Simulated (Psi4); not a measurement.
# A workflow on GaH2O2F (SMILES [OH][Ga]([OH])[F]), part 3 of 3

Psi4 1.11. Earlier steps stand in the parts before.

**6. The doublet anion: a geometry optimisation at UB3LYP/def2-SVPD (density fitting) (run 5)**

job.in

```
memory 1600 MB

molecule mol {
  -1 2
  O
  Ga 1 1.784546
  O 2 1.777206 1 123.95726
  F 2 1.761682 3 116.94923 1 -179.99679
  H 1 0.965225 2 114.86746 4 -0.00545
  H 3 0.964896 2 115.26894 4 179.99998
  symmetry c1
}

set {
  basis        def2-SVPD
  reference    uks
  geom_maxiter 50
}

e, wfn = opt("b3lyp", return_wfn=True)
```

Command:

```bash
$ psi4 -n 1 job.in job.out
```

job.out:

```text
Psi4 1.11 release

gradient() will perform analytic gradient computation.

   => Loading Basis Set <=

    Name: DEF2-SVPD
    Role: ORBITAL
    Keyword: BASIS

         ---------------------------------------------------------
                                   SCF
                              UKS Reference
                        1 Threads,   1525 MiB Core
         ---------------------------------------------------------

  ==> Geometry <==

    Molecular point group: c1
    Full point group: C1

    Geometry (in Angstrom), charge = -1, multiplicity = 2:

       Center              X                  Y                   Z               Mass
    ------------   -----------------  -----------------  -----------------  -----------------
         O           -0.000013027242    -0.034687139091    -1.800159681970    15.994914619570
         GA          -0.000013027242    -0.034687139091    -0.015613681970    68.925573500000
         O           -0.000013027242    -1.508798606809     0.977087958594    15.994914619570
         F            0.000074953307     1.504718694823     0.840980235761    18.998403162730
         H           -0.000046277190     0.841045081333    -2.206056685693     1.007825032230
         H           -0.000062217567    -2.337831413703     0.483398892998     1.007825032230

  Running in c1 symmetry.

  Rotational constants: A =      0.20018  B =      0.19324  C =      0.09833 [cm^-1]
  Rotational constants: A =   6001.26863  B =   5793.25506  C =   2947.71377 [MHz]
  Nuclear repulsion =  295.007936939471847

  Charge       = -1
  Multiplicity = 2
  Electrons    = 59
  Nalpha       = 30
  Nbeta        = 29

  ==> Algorithm <==

  SCF Algorithm Type is DF.
  DIIS enabled.
  MOM disabled.
  Fractional occupation disabled.
  Guess Type is SAD.
  Energy threshold   = 1.00e-08
  Density threshold  = 1.00e-08
  Integral threshold = 1.00e-12

  ==> Primary Basis <==

  Basis Set: DEF2-SVPD
    Blend: DEF2-SVPD
    Number of shells: 49
    Number of basis functions: 123
    Number of Cartesian functions: 133
    Spherical Harmonics?: true
    Max angular momentum: 2

  ==> DFT Potential <==

   => LibXC <=

    Version 7.1.2

   => Composite Functional: B3LYP <=

    B3LYP Hyb-GGA Exchange-Correlation Functional

    Deriv               =              1
    GGA                 =           TRUE
    Meta                =          FALSE

    Exchange Hybrid     =           TRUE
    MP2 Hybrid          =          FALSE

   => Exchange Functionals <=

    0.0800   Slater exchange
    0.7200         Becke 88

   => Exact (HF) Exchange <=

    0.2000               HF

   => Correlation Functionals <=

    0.1900   Vosko, Wilk & Nusair (VWN5_RPA)
    0.8100   Lee, Yang & Parr

   => LibXC Density Thresholds  <==

    XC_HYB_GGA_XC_B3LYP:  1.00E-15

   => Molecular Quadrature <=

    Radial Scheme          =       TREUTLER
    Pruning Scheme         =           NONE
    Nuclear Scheme         =       TREUTLER

    Blocking Scheme        =         OCTREE
    BS radius alpha        =              1
    Pruning alpha          =              1
    Radial Points          =             75
    Spherical Points       =            302
    Total Points           =         131728
    Total Blocks           =           1043
    Max Points             =            256
    Max Functions          =            121
    Weights Tolerance      =       1.00E-15

   => Loading Basis Set <=

    Name: (DEF2-SVPD AUX)
    Role: JKFIT
    Keyword: DF_BASIS_SCF

  ==> Integral Setup <==

  DFHelper Memory: AOs need 0.065 GiB; user supplied 0.744 GiB.
  SCF_SUBTYPE=INCORE selected. In-core MEM_DF algorithm will be used.
  Using in-core AOs.

  ==> MemDFJK: Density-Fitted J/K Matrices <==

    J tasked:                   Yes
    K tasked:                   Yes
    wK tasked:                   No
    Memory [MiB]:               762
    Algorithm:                 Core
    Schwarz Cutoff:           1E-12
    Mask sparsity (%):       0.9915
    Fitting Condition:        1E-10

   => Auxiliary Basis Set <=

  Basis Set: (DEF2-SVPD AUX)
    Blend: DEF2-UNIVERSAL-JKFIT
    Number of shells: 147
    Number of basis functions: 533
    Number of Cartesian functions: 690
    Spherical Harmonics?: true
    Max angular momentum: 5

  Cached 100.0% of DFT collocation blocks in 0.373 [GiB].

  Minimum eigenvalue in the overlap matrix is 3.4080492495E-04.
  Reciprocal condition number of the overlap matrix is 4.9041269444E-05.
    Using symmetric orthogonalization.

  ==> Pre-Iterations <==

  SCF Guess: Superposition of Atomic Densities via on-the-fly atomic UHF (no occupation information).

   -------------------------
    Irrep   Nso     Nmo
   -------------------------
     A        123     123
   -------------------------
    Total     123     123
   -------------------------

  ==> Iterations <==

                           Total Energy        Delta E     RMS |[F,P]|

   @DF-UKS iter SAD: -2172.35000150784299   -2.17235e+03   0.00000e+00
[... 12 lines left out ...]
   @DF-UKS iter  13: -2176.09225116272319   -8.84938e-10   6.55454e-08 DIIS
[... 66 lines left out ...]
    Two-Electron Energy =                1243.5667144693845785
[... 247 lines left out ...]
    Weights Tolerance      =       1.00E-15
[... 69 lines left out ...]
   @DF-UKS iter  11: -2176.09852529624277   -5.72982e-11   1.31990e-08 DIIS
[... 30 lines left out ...]
    DFT Exchange-Correlation Energy =     -83.5363286539926264
[... 241 lines left out ...]
                           Total Energy        Delta E     RMS |[F,P]|
[... 13 lines left out ...]
  Energy and wave function converged.
[... 30 lines left out ...]
    VV10 Nonlocal Energy =                  0.0000000000000000
[... 236 lines left out ...]
   @DF-UKS iter   1: -2176.10065939436436   -7.37560e-03   4.62409e-05 DIIS
[... 20 lines left out ...]
   @S^2 Expected:                7.500000000E-01
[... 45 lines left out ...]
 Dipole X            :          0.0153367           -0.0017761            0.0135606
[... 208 lines left out ...]
   @DF-UKS iter   3: -2176.10157382991929   -1.35811e-04   7.44900e-05 DIIS
[... 20 lines left out ...]
   @S^2 Observed:                7.515668323E-01
[... 45 lines left out ...]
 Dipole Y            :          2.6186871           -2.6979522           -0.0792651
[... 219 lines left out ...]
   @DF-UKS iter   4: -2176.12187092861677   -7.27458e-04   1.65738e-04 DIIS/ADIIS
[... 20 lines left out ...]
   @S^2 Observed:                7.517886871E-01
[... 45 lines left out ...]
 Dipole Y            :          2.9452439           -2.8295924            0.1156515
[... 219 lines left out ...]
   @DF-UKS iter   4: -2176.09274913752233   -4.44474e-04   1.90520e-04 DIIS/ADIIS
[... 20 lines left out ...]
   @S^2 Observed:                7.524224099E-01
[... 45 lines left out ...]
 Dipole Y            :          3.7454347           -2.8455952            0.8998394
[... 219 lines left out ...]
   @DF-UKS iter   4: -2176.11090856379042   -6.77311e-05   2.99757e-05 DIIS
[... 20 lines left out ...]
   @S   Expected:                5.000000000E-01
[... 45 lines left out ...]
 Dipole Z            :          3.7088133           -3.6442767            0.0645367
[... 213 lines left out ...]
   @DF-UKS iter   5: -2176.12268479729937   -2.62209e-06   2.77538e-05 DIIS
[... 20 lines left out ...]
   @S   Observed:                5.000000000E-01
[... 88 lines left out ...]
    Weights Tolerance      =       1.00E-15
[... 176 lines left out ...]
   @DF-UKS iter   6: -2176.12200574446933   -9.96939e-07   3.42173e-06 DIIS
[... 27 lines left out ...]
  @DF-UKS Final Energy: -2176.12200581583693
[... 135 lines left out ...]
	Measures of convergence in internal coordinates in au.
[... 126 lines left out ...]
   @DF-UKS iter   8: -2176.12354338697787   -8.19091e-09   8.41456e-07 DIIS
[... 30 lines left out ...]
    One-Electron Energy =               -3606.1968642582237408
[... 133 lines left out ...]
	  Convergence Criteria     1.00e-06 *    3.00e-04 *             o    1.20e-03 *             o
[... 104 lines left out ...]
  Energy and wave function converged.
[... 30 lines left out ...]
    VV10 Nonlocal Energy =                  0.0000000000000000
[... 225 lines left out ...]
   @DF-UKS iter   1: -2176.12352015704437    2.70973e-04   1.06699e-04 DIIS/ADIIS
[... 20 lines left out ...]
   @S^2 Expected:                7.500000000E-01
[... 45 lines left out ...]
 Dipole X            :         -0.6105774            0.3692866           -0.2412908
[... 202 lines left out ...]
   @DF-UKS iter   3: -2176.12358782759475   -1.23439e-05   4.21522e-05 DIIS
[... 20 lines left out ...]
   @S   Expected:                5.000000000E-01
[... 45 lines left out ...]
 Dipole Z            :          3.1983506           -3.6019414           -0.4035908
[... 202 lines left out ...]
   @DF-UKS iter   5: -2176.12360757891292   -2.26682e-08   2.07502e-06 DIIS
[... 21 lines left out ...]
    Final Occupation by Irrep:
[... 136 lines left out ...]
	                                 ==> Convergence Check <==
[... 110 lines left out ...]
   @DF-UKS iter   7: -2176.12360558648743   -1.94632e-10   8.79043e-08 DIIS
[... 30 lines left out ...]
    Two-Electron Energy =                1232.5933547523713969
[... 205 lines left out ...]
    Weights Tolerance      =       1.00E-15
[... 32 lines left out ...]
  Energy and wave function converged.
[... 66 lines left out ...]
    VV10 Nonlocal Energy =                  0.0000000000000000
    Total Energy =                      -2176.1236059241878138

  UHF NO Occupations:
  HONO-2 :   28  A 1.9998777
  HONO-1 :   29  A 1.9994995
  HONO-0 :   30  A 1.0000000
  LUNO+0 :   31  A 0.0005005
  LUNO+1 :   32  A 0.0001223
  LUNO+2 :   33  A 0.0000687
  LUNO+3 :   34  A 0.0000355

Computation Completed

Properties will be evaluated at   0.000000,   0.000000,   0.000000 [a0]

Properties computed using the SCF density matrix

 Multipole Moments:

 ------------------------------------------------------------------------------------
     Multipole            Electronic (a.u.)      Nuclear  (a.u.)        Total (a.u.)
 ------------------------------------------------------------------------------------

 L = 1.  Multiply by 2.5417464519 to convert [e a0] to [Debye]
 Dipole X            :         -0.6287934            0.3904334           -0.2383599
 Dipole Y            :          3.2194062           -2.9775002            0.2419060
 Dipole Z            :          3.1965930           -3.5948055           -0.3982125
 Magnitude           :                                                    0.5233614

 ------------------------------------------------------------------------------------

	total time  =         18 seconds =       0.30 minutes

         ------------------------------------------------------------
                                   SCF GRAD
         ------------------------------------------------------------

  ==> Geometry <==

    Molecular point group: c1
    Full point group: C1

    Geometry (in Angstrom), charge = -1, multiplicity = 2:

       Center              X                  Y                   Z               Mass
    ------------   -----------------  -----------------  -----------------  -----------------
         O           -0.253331276450     0.123593331574    -1.772079314823    15.994914619570
         GA          -0.253331276450     0.123593331574     0.127382870970    68.925573500000
         O           -0.253331276450    -1.701531421742     0.614028543303    15.994914619570
         F            1.345396159668     0.951582331972     0.634875405974    18.998403162730
         H            0.282566187628     0.859354857474    -2.091522298554     1.007825032230
         H           -0.277953150402    -2.207109650430    -0.209108333498     1.007825032230

  Nuclear repulsion =  282.031471941707593

   => Molecular Quadrature <=

    Radial Scheme          =       TREUTLER
    Pruning Scheme         =           NONE
    Nuclear Scheme         =       TREUTLER

    Blocking Scheme        =         OCTREE
    BS radius alpha        =              1
    Pruning alpha          =              1
    Radial Points          =             75
    Spherical Points       =            302
    Total Points           =         131800
    Total Blocks           =           1057
    Max Points             =            256
    Max Functions          =            121
    Weights Tolerance      =       1.00E-15

  -Total Gradient:
     Atom            X                  Y                   Z
    ------   -----------------  -----------------  -----------------
       1       -0.000007901438     0.000047744300    -0.000199617467
       2       -0.000116758957     0.000114696322     0.000063790340
       3       -0.000035060219    -0.000137751064    -0.000071494496
       4        0.000308242641    -0.000062441656     0.000108147997
       5       -0.000128960542    -0.000031002016    -0.000091474725
       6       -0.000020155587    -0.000063764129     0.000007079945

	total time  =          6 seconds =       0.10 minutes

    			-----------------------------------------

    			 OPTKING 3.0: for geometry optimizations

    			        with contributions from

    			-----------------------------------------

	                            ===> Fragment 1 <==

	 Z (Atomic Numbers)          Masses                          Geom
	       8.000000            15.994915         -0.47872673  0.23355755 -3.34874458
	      31.000000            68.925573         -0.47872673  0.23355755  0.24071874
	       8.000000            15.994915         -0.47872673 -3.21542838  1.16034578
	       9.000000            18.998403          2.54243027  1.79822999  1.19974064
	       1.000000             1.007825          0.53397271  1.62394533 -3.95240433
	       1.000000             1.007825         -0.52525533 -4.17083277 -0.39515748

	 - Coordinate -           - BOHR/RAD -       - ANG/DEG -
	 R(1,2)           =         3.589463           1.899462
	 R(1,5)           =         1.822949           0.964663
	 R(2,3)           =         3.569484           1.888890
[... 10 lines of this table left out ...]
	 D(4,2,3,6)       =         4.271162         244.719536

	        --- Internal Coordinate Step in ANG or DEG, aJ/ANG or AJ/DEG ---
	-------------------------------------------------------------------------------
	           Coordinate      Previous         Force          Change          New
	           ----------      --------        ------          ------        ------
	               R(1,2)       1.89946       -0.00222       -0.00047       1.89899
	               R(1,5)       0.96466        0.00047        0.00015       0.96481
	               R(2,3)       1.88889       -0.00134        0.00110       1.88999
[... 10 lines of this table left out ...]
	           D(4,2,3,6)     244.71954        0.00001        0.10654     244.82608
	-------------------------------------------------------------------------------

	                                 ==> Convergence Check <==

	Measures of convergence in internal coordinates in au.

	Criteria marked as inactive (o), active & met (*), and active & unmet ( ).

	----------------------------------------------------------------------------------------------
	   Step    Total Energy     Delta E     Max Force     RMS Force      Max Disp      RMS Disp
	----------------------------------------------------------------------------------------------
	  Convergence Criteria     1.00e-06 *    3.00e-04 *             o    1.20e-03 *             o
	----------------------------------------------------------------------------------------------
	    21   -2176.12360592   -3.38e-07 *    2.70e-04 *    1.57e-04 o    4.41e-02      1.67e-02 o  ~
	----------------------------------------------------------------------------------------------

Next Geometry in Ang
	Fragment 1 (Ang)

	    O  -0.2646102375   0.1326618993  -1.7687460099
	   Ga  -0.2581153594   0.1216993608   0.1302060863
	    O  -0.2494304831  -1.7054547015   0.6134021294
	    F   1.3419591802   0.9577594111   0.6219422885
	    H   0.2993177604   0.8503457363  -2.0814310856
	    H  -0.2791054932  -2.2075289255  -0.2117965353

    Final optimized geometry and variables:
    Molecular point group: c1
    Full point group: C1

    Geometry (in Angstrom), charge = -1, multiplicity = 2:

    O
    GA            1    1.899462
    O             2    1.888890      1  104.929827
    F             2    1.870573      3  110.965098      1 -113.756707
    H             1    0.964663      2  109.338263      4  -26.552127
    H             3    0.966318      2  106.623246      4 -115.280464

    Psi4 run time: 0:07:34.72

[set-up sections that repeat, and orbital energies of the middle runs, are left out above]
```

The script printed:

```text
Optimizer: Optimization complete!
```

Run time: 7.6 min. Hardware: 1 thread of AMD EPYC 7R43 (Zen 3), shared host; peak memory 0.75 GiB.

Steps, from the record of the run:

```
step  energy from the first frame kept (eV)  largest force (eV/Å)
   0                                 0.0000                1.5471
   1                                -0.1707                0.7096
   2                                -0.2216                0.2693
   3                                -0.2293                0.1209
   4                                -0.2547                0.6144
   5                                -0.8100                0.5249
   6                                -0.0192                1.8437
   7                                -0.5079                1.5536
   8                                -0.8283                0.2772
   9                                -0.8097                0.6250
  10                                -0.8413                0.1262
  11                                -0.8433                0.0739
  12                                -0.8438                0.0759
  13                                -0.8453                0.0690
  14                                -0.8515                0.0963
  15                                -0.8524                0.0465
  16                                -0.8528                0.0279
  17                                -0.8530                0.0171
  18                                -0.8533                0.0116
  19                                -0.8532                0.0136
  20                                -0.8532                0.0171
```

After the run. Bond lengths: O1–Ga2 1.899 Å, Ga2–O3 1.889 Å, Ga2–F4 1.871 Å, O1–H5 0.965 Å, O3–H6 0.966 Å. Angles: O1–Ga2–O3 104.9°, O1–Ga2–F4 105.7°, O3–Ga2–F4 111.0°, Ga2–O1–H5 109.3°, Ga2–O3–H6 106.6°.

**7. What came out**

The summary covers parts 1 to 3.

| quantity | value |
| --- | --- |
| run 1, B3LYP/def2-SVPD: total energy at the end | -2176.08196 Eh |
| run 1, B3LYP/def2-SVPD: dipole moment | 2.04 D |
| run 1, B3LYP/def2-SVPD: HOMO energy | -9.25 eV |
| run 1, B3LYP/def2-SVPD: LUMO energy | -2.10 eV |
| run 1, B3LYP/def2-SVPD: HOMO–LUMO gap | 7.15 eV |
| doublet cation, run 2: total energy | -2175.64629 Eh |
| doublet cation, run 2: HOMO energy (highest over α and β) | -15.82 eV |
| doublet cation, run 2: LUMO energy (lowest over α and β) | -14.52 eV |
| doublet cation, run 2: ⟨S²⟩ | 0.766 |
| doublet cation, run 3: total energy at the end | -2175.65691 Eh |
| doublet cation, run 3: HOMO energy (highest over α and β) | -15.59 eV |
| doublet cation, run 3: LUMO energy (lowest over α and β) | -13.52 eV |
| doublet cation, run 3: ⟨S²⟩ | 0.755 |
| doublet anion, run 4: total energy | -2176.09225 Eh |
| doublet anion, run 4: HOMO energy (highest over α and β) | 1.39 eV |
| doublet anion, run 4: LUMO energy (lowest over α and β) | 2.56 eV |
| doublet anion, run 4: ⟨S²⟩ | 0.751 |
| doublet anion, run 5: total energy at the end | -2176.12361 Eh |
| doublet anion, run 5: HOMO energy (highest over α and β) | -0.15 eV |
| doublet anion, run 5: LUMO energy (lowest over α and β) | 2.15 eV |
| doublet anion, run 5: ⟨S²⟩ | 0.752 |
| adiabatic electron affinity (to the doublet anion, no zero-point term) | 1.133 eV |
| adiabatic ionisation energy (to the doublet cation, no zero-point term) | 11.566 eV |

In words: The adiabatic electron affinity (to the doublet anion, no zero-point term) is 1.13 eV (26 kcal/mol). The adiabatic ionisation energy (to the doublet cation, no zero-point term) is 11.57 eV (267 kcal/mol). The optimisation (run 1, B3LYP/def2-SVPD) took 7 steps and changed the energy by -0.019 eV. The optimisation (doublet cation, run 3) took 18 steps and changed the energy by -0.289 eV. The HOMO (doublet anion, run 4) lies at positive energy, 1.39 eV; only total energies tell whether the electron is bound. The optimisation (doublet anion, run 5) took 21 steps and changed the energy by -0.853 eV.
